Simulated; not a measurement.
# CdCo: one candidate structure, part 3 of 3

Where does CdCo go from the start given, rock salt type (Fm-3m, No. 225)?

DFT PBE, scalar-relativistic, plane waves, PAW.

## Step 4: The relaxation


The input, input.yaml:

```yaml
crystal:
  lattice:
    - [0.0, 2.6256888704, 2.6256888704]
    - [2.6256888704, 0.0, 2.6256888704]
    - [2.6256888704, 2.6256888704, 0.0]
  atoms:
    - { symbol: Cd, position: [0.0, 0.0, 0.0] }
    - { symbol: Co, position: [0.5, 0.5, 0.5], spin: 1.72 }
basis:
  ecutwfc: 420
kpoints:
  mp_grid: { grid: [18, 18, 18] }
hamiltonian:
  xc: pbe
scf:
  occupations: { method: gaussian, width: 0.1 }
output:
  forces: true
  stress: true
  eigenvalues: true
  populations: true
magnetization:
  spin_polarized: true
relax:
  adjacent_minimum: "off"
  f_tol: 0.01
  max_steps: 80
  cell: { stress_tol: 0.05 }
```

Command:

```
dft run input.yaml --threads 1 --pin off --max-ram 2560MiB --backend cpu --events-out ev --progress --plain --runs-dir out
```

Standard output:

```text
Warning: RAYON_NUM_THREADS=1 ignored (pool sized by the plan → 1); use --threads N
Engine: dft, aarch64-unknown-linux-gnu
Pseudopotentials: kind: paw
Pseudopotential: Cd, paw, valence charge 20, recommended cutoff 420 eV (normal), Cd.paw
Pseudopotential: Co, paw, valence charge 17, recommended cutoff 420 eV (normal), Co.paw
Functional definition: PBE
  parameter kappa = 0.804
  parameter beta = 0.06672455060314922
  exchange = pbe_x(kappa = kappa, mu = beta*pi^2/3)
  correlation = pbe_c(beta = beta)
Crystal: 2 atoms, lattice volume = 36.204 Å³
Basis set: ecut = 420 eV, 725 PW (Γ), exchange–correlation on 50×50×50 points (8 copies of the dense FFT grid, shifted against one another)
Bands: 24, of which v1, the nominal top of the filled ones, is band 19 counted from 1 (18 counted from 0)
Symmetry: 48 space group operations
Space group: Fm-3m (ITA 225), of the structure as read, at distance tolerance 3.3e-5 Å
Magnetic group: BNS 225.116 (UNI 1618), of the structure as read, at distance tolerance 3.3e-5 Å
k-points: 195 of 5832
Non-local potential: Cd, projectors of the file, l = 0: 3, l = 1: 2, l = 2: 2, l = 3: 1
Non-local potential: Co, projectors of the file, l = 0: 3, l = 1: 2, l = 2: 3, l = 3: 1
PAW form: soft (Blöchl's): semilocal exchange-correlation on the pseudo side does not see the compensation charge
PAW one-centre angular grid: Cd, 590 points (default); XC on 64 Gauss nodes
PAW one-centre angular grid: Co, 590 points (default); XC on 64 Gauss nodes
Initial density: superposition of atomic densities (chi_scale 0.1, normalization cell)
Starting moments: Σ|m| = 1.72 μB on 1 of 2 sites
Initial wavefunctions: pseudopotential atomic-orbital guess
Functional: x = pbe(κ = 0.804, μ = 0.2195149727645171), c = pbe(β = 0.06672455060314922)
SCF iter   1: F=—  HF=-13377.690689 eV  |F-HF|=—  |Δ(HF+E_count)|=         —  Δρ=3.93e-2 (↑3.93e-2 ↓2.35e-2)  dr2=1.57e0  dr2_m=5.52e-2  M=1.647 μB ∫|m|=1.822 μB  β_m=0.30  ethr=3.10e-3  ⟨swp⟩=5.6  Hψ=35748  notcnv=0
Mixer restart at iter 1: flushing history
preconditioner: auto → Kerker (q_TF=auto, 2.738 Å⁻¹)  [metal: Δε(μ)=0.003 eV  Ē_g=10.069 eV  σ=0.100 eV  W_gap=0.02  n_scr=14 (ndim 8)  ℏωp=28.3 eV  f_vac=0.000  D(μ)=6.54/eV (n_scr^D=112)]
spin=Collinear: Kerker preconditioning applied to the charge; magnetization (m = ρ↑ − ρ↓) channel mixes plain (no charge-response kernel on spin).
SCF iter   2: F=—  HF=-13378.307197 eV  |F-HF|=—  |Δ(HF+E_count)|=   6.17e-1  Δρ=2.15e-2 (↑2.15e-2 ↓1.58e-2)  dr2=7.19e-1  dr2_m=1.76e-2  M=1.611 μB ∫|m|=1.806 μB  β_m=0.51  ethr=3.10e-3  ⟨swp⟩=2.0  Hψ=14091  notcnv=0  defer=289
SCF iter   3: F=—  HF=-13378.861508 eV  |F-HF|=—  |Δ(HF+E_count)|=   5.54e-1  Δρ=1.72e-2 (↑8.39e-3 ↓1.72e-2)  dr2=3.08e-1  dr2_m=1.14e-2  M=1.490 μB ∫|m|=1.732 μB  β_m=0.68  ethr=1.94e-3  ⟨swp⟩=2.4  Hψ=14515  notcnv=0  defer=298
SCF iter   4: F=—  HF=-13378.881521 eV  |F-HF|=—  |Δ(HF+E_count)|=   2.00e-2  Δρ=1.45e-2 (↑1.45e-2 ↓6.05e-3)  dr2=4.43e-2  dr2_m=1.10e-2  M=1.428 μB ∫|m|=1.684 μB  β_m=0.75  ethr=8.32e-4  ⟨swp⟩=2.8  Hψ=16633  notcnv=0  defer=319
SCF iter   5: F=—  HF=-13378.888009 eV  |F-HF|=—  |Δ(HF+E_count)|=         —  Δρ=7.66e-3 (↑7.66e-3 ↓5.77e-3)  dr2=3.15e-2  dr2_m=6.46e-4  M=1.424 μB ∫|m|=1.667 μB  β_m=0.75  ethr=1.20e-4  ⟨swp⟩=2.0  Hψ=16128  notcnv=0  defer=332
Mixer restart at iter 5: flushing history
SCF iter   6: F=—  HF=-13378.899467 eV  |F-HF|=—  |Δ(HF+E_count)|=   1.15e-2  Δρ=4.12e-3 (↑4.12e-3 ↓3.63e-3)  dr2=8.91e-3  dr2_m=1.94e-4  M=1.429 μB ∫|m|=1.668 μB  β_m=0.63  ethr=8.51e-5  ⟨swp⟩=2.0  Hψ=17996  notcnv=0  defer=332
SCF iter   7: F=—  HF=-13378.893865 eV  |F-HF|=—  |Δ(HF+E_count)|=   5.60e-3  Δρ=2.89e-3 (↑1.14e-3 ↓2.89e-3)  dr2=3.69e-3  dr2_m=3.36e-4  M=1.441 μB ∫|m|=1.680 μB  β_m=0.69  ethr=2.41e-5  ⟨swp⟩=2.0  Hψ=20938  notcnv=0  defer=331
SCF iter   8: F=—  HF=-13378.894286 eV  |F-HF|=—  |Δ(HF+E_count)|=   4.22e-4  Δρ=1.30e-3 (↑4.51e-4 ↓1.30e-3)  dr2=6.82e-4  dr2_m=8.54e-5  M=1.445 μB ∫|m|=1.683 μB  β_m=0.84  ethr=9.98e-6  ⟨swp⟩=1.9  Hψ=10529  notcnv=0  defer=331
SCF iter   9: F=—  HF=-13378.894374 eV  |F-HF|=—  |Δ(HF+E_count)|=   8.76e-5  Δρ=3.56e-4 (↑2.37e-4 ↓3.56e-4)  dr2=4.38e-5  dr2_m=6.01e-6  M=1.446 μB ∫|m|=1.683 μB  β_m=0.87  ethr=1.84e-6  ⟨swp⟩=2.9  Hψ=16108  notcnv=0  defer=331
SCF iter  10: F=—  HF=-13378.894376 eV  |F-HF|=—  |Δ(HF+E_count)|=   2.67e-6  Δρ=1.56e-4 (↑1.48e-4 ↓1.56e-4)  dr2=8.88e-6  dr2_m=2.17e-6  M=1.447 μB ∫|m|=1.683 μB  β_m=0.94  ethr=1.18e-7  ⟨swp⟩=2.0  Hψ=13873  notcnv=0  defer=331
SCF iter  11: F=—  HF=-13378.894377 eV  |F-HF|=—  |Δ(HF+E_count)|=   6.76e-7  Δρ=6.16e-5 (↑1.15e-5 ↓6.16e-5)  dr2=1.09e-6  dr2_m=2.48e-7  M=1.448 μB ∫|m|=1.684 μB  β_m=0.97  ethr=2.40e-8  ⟨swp⟩=2.0  Hψ=16302  notcnv=0  defer=331
SCF iter  12: F=—  HF=-13378.894377 eV  |F-HF|=—  |Δ(HF+E_count)|=   3.14e-7  Δρ=1.14e-5 (↑3.11e-6 ↓1.14e-5)  dr2=6.01e-8  dr2_m=7.20e-9  M=1.448 μB ∫|m|=1.684 μB  β_m=0.98  ethr=2.95e-9  ⟨swp⟩=2.0  Hψ=11020  notcnv=0  defer=331
SCF iter  13: F=-13378.894377 eV  HF=-13378.894377 eV  |F-HF|=9.72e-9  |Δ(HF+E_count)|=   4.51e-9  Δρ=4.52e-6 (↑2.00e-6 ↓4.52e-6)  dr2=1.21e-8  dr2_m=6.13e-10  M=1.448 μB ∫|m|=1.684 μB  ethr=1.62e-10  ⟨swp⟩=6.1  Hψ=34535  notcnv=0
SCF 1 converged in 13 iterations: F = -13378.894377 eV  dr2 = 1.21e-8
relax step   1: F+E_penalty+E_count = -13378.89437738 eV  Δ(F+E_penalty+E_count) = +0.000e0 eV  max|allowed force component| = 1.237e-28 eV/Å  Δτ_max = 0.0000 Å  P = +0.092 GPa  Ω = 36.204 Å³  (13 SCF iters, dr2 threshold 1.00e-7 eV, accepted)
Crystal: 2 atoms, lattice volume = 36.245 Å³
Initial density: handed on by an earlier stage of this run
Starting moments: Σ|m| = 1.72 μB on 1 of 2 sites; this step starts from the density that it was given
Initial wavefunctions: those handed on with the density
iter 1 solved again at ethr=3.70e-9 eV; its pass at ethr=3.10e-3 eV (dr2=1.37e-6 eV) is discarded
SCF iter   1: F=—  HF=-13378.894368 eV  |F-HF|=—  |Δ(HF+E_count)|=         —  Δρ=7.08e-5 (↑7.08e-5 ↓5.14e-5)  dr2=2.61e-6  dr2_m=5.96e-7  M=1.449 μB ∫|m|=1.685 μB  β_m=0.65  ethr=3.70e-9  ⟨swp⟩=3.0  Hψ=47042  notcnv=0
preconditioner: auto → none  [metal: Δε(μ)=0.001 eV  Ē_g=10.802 eV  σ=0.100 eV  W_gap=0.01  n_scr=8 (ndim 8)  ℏωp=28.3 eV  f_vac=0.000  D(μ)=6.56/eV (n_scr^D=112)]
SCF iter   2: F=—  HF=-13378.894368 eV  |F-HF|=—  |Δ(HF+E_count)|=   2.17e-7  Δρ=5.60e-5 (↑3.21e-5 ↓5.60e-5)  dr2=1.40e-6  dr2_m=1.85e-7  M=1.449 μB ∫|m|=1.685 μB  β_m=0.41  ethr=3.70e-9  ⟨swp⟩=2.0  Hψ=16702  notcnv=0
SCF iter   3: F=—  HF=-13378.894367 eV  |F-HF|=—  |Δ(HF+E_count)|=   7.21e-8  Δρ=3.02e-5 (↑3.02e-5 ↓2.59e-5)  dr2=4.74e-8  dr2_m=2.34e-7  M=1.449 μB ∫|m|=1.685 μB  β_m=0.66  ethr=3.70e-9  ⟨swp⟩=2.1  Hψ=14084  notcnv=0
SCF iter   4: F=—  HF=-13378.894368 eV  |F-HF|=—  |Δ(HF+E_count)|=   4.88e-7  Δρ=3.68e-5 (↑1.76e-5 ↓3.68e-5)  dr2=7.29e-7  dr2_m=3.73e-8  M=1.449 μB ∫|m|=1.685 μB  β_m=0.66  ethr=1.28e-10  ⟨swp⟩=2.0  Hψ=16782  notcnv=0
SCF iter   5: F=—  HF=-13378.894368 eV  |F-HF|=—  |Δ(HF+E_count)|=   1.98e-7  Δρ=1.32e-5 (↑6.40e-6 ↓1.32e-5)  dr2=2.10e-8  dr2_m=2.96e-8  M=1.449 μB ∫|m|=1.686 μB  β_m=0.83  ethr=1.28e-10  ⟨swp⟩=2.7  Hψ=17526  notcnv=0
SCF iter   6: F=—  HF=-13378.894368 eV  |F-HF|=—  |Δ(HF+E_count)|=   7.42e-8  Δρ=2.72e-6 (↑1.10e-6 ↓2.72e-6)  dr2=4.27e-9  dr2_m=4.73e-10  M=1.449 μB ∫|m|=1.686 μB  β_m=0.81  ethr=5.69e-11  ⟨swp⟩=2.6  Hψ=17223  notcnv=0
SCF iter   7: F=—  HF=-13378.894368 eV  |F-HF|=—  |Δ(HF+E_count)|=   1.03e-8  Δρ=1.59e-6 (↑8.94e-7 ↓1.59e-6)  dr2=1.57e-9  dr2_m=6.30e-11  M=1.449 μB ∫|m|=1.686 μB  β_m=0.91  ethr=1.15e-11  ⟨swp⟩=2.0  Hψ=11596  notcnv=0
SCF iter   8: F=-13378.894368 eV  HF=-13378.894368 eV  |F-HF|=1.69e-9  |Δ(HF+E_count)|=   2.31e-9  Δρ=2.19e-6 (↑4.62e-7 ↓2.19e-6)  dr2=1.98e-9  dr2_m=2.72e-10  M=1.449 μB ∫|m|=1.686 μB  ethr=4.25e-12  ⟨swp⟩=1.3  Hψ=27457  notcnv=0
SCF 2 converged in 8 iterations: F = -13378.894368 eV  dr2 = 1.98e-9
relax step   2: F+E_penalty+E_count = -13378.89436824 eV  Δ(F+E_penalty+E_count) = +9.140e-6 eV  max|allowed force component| = 1.066e-28 eV/Å  Δτ_max = 0.0000 Å  P = +0.007 GPa  Ω = 36.245 Å³  energy of the carried Pulay correction = -2.168e-5 eV  (8 SCF iters, dr2 threshold 2.10e-8 eV, accepted)
Initial wavefunctions: pseudopotential atomic-orbital guess (no wavefunctions were taken with the density)
iter 1 solved again at ethr=8.99e-9 eV; its pass at ethr=3.10e-3 eV (dr2=3.33e-6 eV) is discarded
SCF iter   1: F=—  HF=-13378.894378 eV  |F-HF|=—  |Δ(HF+E_count)|=         —  Δρ=1.30e-6 (↑9.43e-7 ↓1.30e-6)  dr2=2.31e-10  dr2_m=2.47e-11  M=1.449 μB ∫|m|=1.686 μB  β_m=0.65  ethr=8.99e-9  ⟨swp⟩=3.9  Hψ=65918  notcnv=0
preconditioner: auto → none  [metal: Δε(μ)=0.001 eV  Ē_g=10.800 eV  σ=0.100 eV  W_gap=0.01  n_scr=8 (ndim 8)  ℏωp=28.3 eV  f_vac=0.000  D(μ)=6.56/eV (n_scr^D=112)]
SCF iter   2: F=—  HF=-13378.894378 eV  |F-HF|=—  |Δ(HF+E_count)|=   7.43e-9  Δρ=3.48e-7 (↑3.48e-7 ↓3.40e-7)  dr2=2.48e-11  dr2_m=8.97e-12  M=1.449 μB ∫|m|=1.686 μB  β_m=0.56  ethr=1.00e-12  ⟨swp⟩=3.0  Hψ=19544  notcnv=0
SCF iter   3: F=—  HF=-13378.894378 eV  |F-HF|=—  |Δ(HF+E_count)|=  8.55e-11  Δρ=2.94e-7 (↑2.94e-7 ↓1.48e-7)  dr2=4.80e-12  dr2_m=1.24e-11  M=1.449 μB ∫|m|=1.686 μB  β_m=0.76  ethr=1.00e-12  ⟨swp⟩=1.7  Hψ=9949  notcnv=0
SCF iter   4: F=—  HF=-13378.894378 eV  |F-HF|=—  |Δ(HF+E_count)|=  1.64e-11  Δρ=2.77e-7 (↑6.56e-8 ↓2.77e-7)  dr2=2.93e-11  dr2_m=4.32e-12  M=1.449 μB ∫|m|=1.686 μB  β_m=0.82  ethr=1.00e-12  ⟨swp⟩=1.0  Hψ=9360  notcnv=0
SCF iter   5: F=—  HF=-13378.894378 eV  |F-HF|=—  |Δ(HF+E_count)|=  3.46e-11  Δρ=1.51e-7 (↑1.51e-7 ↓1.34e-7)  dr2=4.08e-12  dr2_m=5.63e-12  M=1.449 μB ∫|m|=1.686 μB  β_m=0.74  ethr=1.00e-12  ⟨swp⟩=2.0  Hψ=10462  notcnv=0
SCF iter   6: F=-13378.894378 eV  HF=-13378.894378 eV  |F-HF|=3.64e-12  |Δ(HF+E_count)|=  5.46e-12  Δρ=8.51e-8 (↑6.55e-8 ↓8.51e-8)  dr2=1.04e-12  dr2_m=1.59e-12  M=1.449 μB ∫|m|=1.686 μB  ethr=1.00e-12  ⟨swp⟩=4.0  Hψ=36385  notcnv=0
SCF 3 converged in 6 iterations: F = -13378.894378 eV  dr2 = 1.04e-12
relax step   3: F+E_penalty+E_count = -13378.89437773 eV  Δ(F+E_penalty+E_count) = -9.486e-6 eV  max|allowed force component| = 7.678e-29 eV/Å  Δτ_max = 0.0000 Å  P = +0.008 GPa  Ω = 36.245 Å³  stress off target by 7.93e-3 GPa  SCF on the basis re-selected at this cell (its energy is not comparable with the rows above)  (6 SCF iters)
basis re-selected at this cell: Δ(F+E_penalty+E_count) = -9.486e-6 eV, ΔP = +0.001 GPa vs the last step (what re-selecting the basis moved, of the pressure what is left beyond the Pulay correction that the steps carried, after the strain that the cell walked since its last selection, with what the two solves' SCF thresholds leave and, on support functions, any second-order correction that the steps lacked; it is no measure of the basis error at this ecutwfc). This SCF's stress stands 7.93e-3 GPa from its target on what of the cell is left free (relax.cell.stress_tol is 5.00e-2 GPa) and its largest allowed force component is 7.68e-29 eV/Å (relax.f_tol is 1.00e-2 eV/Å): within both
SCF converged after 6 iterations
Magnetization: 1.4494 μB (19.2247 up, 17.7753 down)
Absolute magnetization: 1.6869 μB (∫|ρ↑−ρ↓|, with the PAW one-centre terms)
Spin contamination: 0.0556 ħ² per cell (⟨S²⟩ above its minimum at these occupations)
Per-site moments (μB) at R_I (Å): [(-0.034339907406479644, 1.0835018599392883), (1.5422720999177328, 1.0835018599392883)]
Free energy (F): -13378.894378 eV
Harris-Foulkes:  -13378.894378 eV  (|F-HF|=3.64e-12)
Internal energy: -13378.861595 eV  (E = F + TS)
E sigma→0 (E₀):  -13378.877986 eV
Entropy (-TS):   -0.032783 eV (-16.391 meV/atom)
Fermi energy:    13.527456 eV
--- Per-component energies (eV) ---
  E_band       = -725.409058
  E_kinetic    = 955.614449
  E_local      = -6382.488089  (includes V_loc(G=0)·N_el)
  E_nonlocal   = 496.858272
  E_hartree    = 2832.896849
  E_xc         = -333.476905
  E_vxc        = -423.779877  (∫ρ·V_xc dr)
  E_paw        = -5603.245368  (= ΣΔE_a)
  E_vpaw       = -1037.407632  (= ΣTr[D̂ρ^β])
  E_aug_tail   = 0.000098  (compensation charges beyond the density's cutoff)
  E_ewald      = -5345.020901
  E_smearing   = -0.032783  (= −TS)
  E_closure    = 0.000000  (closes the sum)
  Σ components = -13378.894378   (vs F -13378.894378, Δ=0.00e0)
--- Forces (eV/Å), atoms counted from 1 ---
  atom   1  Cd    -0.00000000    -0.00000000    -0.00000000
  atom   2  Co     0.00000000    -0.00000000     0.00000000
  max |Σ_I F_I| component: 1.49e-28 eV/Å
--- Stress (GPa, compression-positive) ---
        0.007932       0.000000       0.000000
        0.000000       0.007932       0.000000
        0.000000       0.000000       0.007932
  P = ⅓ Tr σ = 0.0079 GPa (0.079 kbar)
--- Band table (eV; the first three rows and the last of 390) ---
  k-point 0 ↑: bands = ["-88.8315", "-81.7964", "-49.8772", "-49.8772", "-49.8772", "-45.1138", "-45.1138", "-45.1138", "4.9768", "4.9768", "5.1113", "5.1113", "5.1113", "5.6439", "11.7309", "11.7309", "11.7309", "12.4088", "12.4088", "21.2037", "21.2037", "21.2037", "23.9417", "26.5668"]
  k-point 1 ↑: bands = ["-88.8315", "-81.7964", "-49.8773", "-49.8772", "-49.8772", "-45.1139", "-45.1139", "-45.1139", "4.9810", "4.9810", "5.1110", "5.1190", "5.1190", "5.6995", "11.7190", "11.7292", "11.7292", "12.3855", "12.3855", "20.7592", "21.2105", "21.2105", "23.8392", "26.6574"]
  k-point 2 ↑: bands = ["-88.8315", "-81.7963", "-49.8775", "-49.8772", "-49.8772", "-45.1142", "-45.1140", "-45.1140", "4.9917", "4.9917", "5.1081", "5.1429", "5.1429", "5.8687", "11.6837", "11.7229", "11.7229", "12.3198", "12.3198", "19.6798", "21.2334", "21.2334", "23.7466", "26.6046"]
  k-point 194 ↓: bands = ["-88.8389", "-80.0711", "-49.8878", "-49.8875", "-49.8862", "-43.4251", "-43.4249", "-43.4247", "4.8133", "5.1029", "5.1550", "5.2203", "5.5239", "10.6381", "12.3731", "12.4771", "12.6017", "13.7053", "14.4072", "14.8275", "15.1051", "15.5169", "25.0498", "25.4704"]
--- Relaxed structure (2 steps of the walk, 2 accepted, 1 SCFs on fresh bases) ---
  F+E_penalty+E_count = -13378.89437773 eV   max|allowed force component| = 7.678e-29 eV/Å   (the final SCF, on the basis selected at the relaxed cell)
  cell:  # Å, volume = 36.2449 Å³
    - [1.5285977477098932e-34, 2.6266711756103955, 2.6266711756103955]
    - [2.6266711756103955, -2.547686016447794e-35, 2.6266711756103955]
    - [2.6266711756103955, 2.6266711756103955, -5.095510654483427e-35]
  atoms:
    - { symbol: Cd, position: [-4.4768988590914476e-38, 6.864578250606887e-38, 8.058417946364607e-38] }
    - { symbol: Co, position: [0.5, 0.5, 0.5] }
--- Löwdin populations: 2 sites ---
  site symbol       q [e]    m [muB]
     0     Cd     19.2373    -0.0163
     1     Co     17.0969     1.5610
  spilling = 0.017996 (of n_electrons = 37.000000)
```

Wall time 73 s (1 thread of Arm Neoverse V1, shared host); peak memory 0.53 GiB.

Relaxation path:

```
step  energy from step 1 (eV/cell)  largest force component (eV/Å)  pressure (GPa)  volume (Å³)
   1                        0.0000                          0.0000            0.09        36.20
   2                        0.0000                          0.0000            0.01        36.24
   3                        0.0000                          0.0000            0.01        36.24
```

Step 1 is the start. Step 3 repeats the geometry before it on a plane-wave basis chosen anew for that cell, so its energy need not be comparable with the rows above.

Lengths and angles in the start's conventional setting:

|  | before | after | change |
| --- | --- | --- | --- |
| a (Å) | 5.251 | 5.253 | 0.0 % |
| b (Å) | 5.251 | 5.253 | 0.0 % |
| c (Å) | 5.251 | 5.253 | 0.0 % |
| volume (Å³/atom) | 18.10 | 18.12 | +0.1 % |
| shortest distance (Å) | 2.626 | 2.627 | 0.0 % |
| space group (0.01 Å) | Fm-3m | Fm-3m | same |

Forces and stress were held to the start's 48 operations: a distortion of lower symmetry was not tested.

By site:

| atom | moment in the atom's sphere (μB) | Löwdin electrons |
| --- | --- | --- |
| Cd1 | -0.03 | 19.24 |
| Co2 | 1.54 | 17.10 |

The Löwdin counts miss 0.67 of the 37 electrons, which the atomic orbitals do not span, so they are no charges.

## Step 5: Results

This closing draws on all 3 parts. Changes of volume or cell count from the first structure of part 1.

Formation energies count from the elements, computed with the same settings in runs not shown here.

```
                          quantity                                                                      value
               cell (conventional)  a = 5.253 Å, b = 5.253 Å, c = 5.253 Å, α = 90.00°, β = 90.00°, γ = 90.00°
                       space group                                                            Fm-3m (No. 225)
                            volume                                                              18.12 Å³/atom
                   gap on the mesh                                                               none (metal)
formation energy from the elements                                                             +0.863 eV/atom
                    largest moment                                                                    1.54 μB
```

In words: The space group stayed Fm-3m, and from the first guess the volume went from 17.21 to 18.12 Å³/atom. The formation energy of +0.86 eV/atom is positive, so the elements lie lower than this structure; another structure of the compound can lie lower.
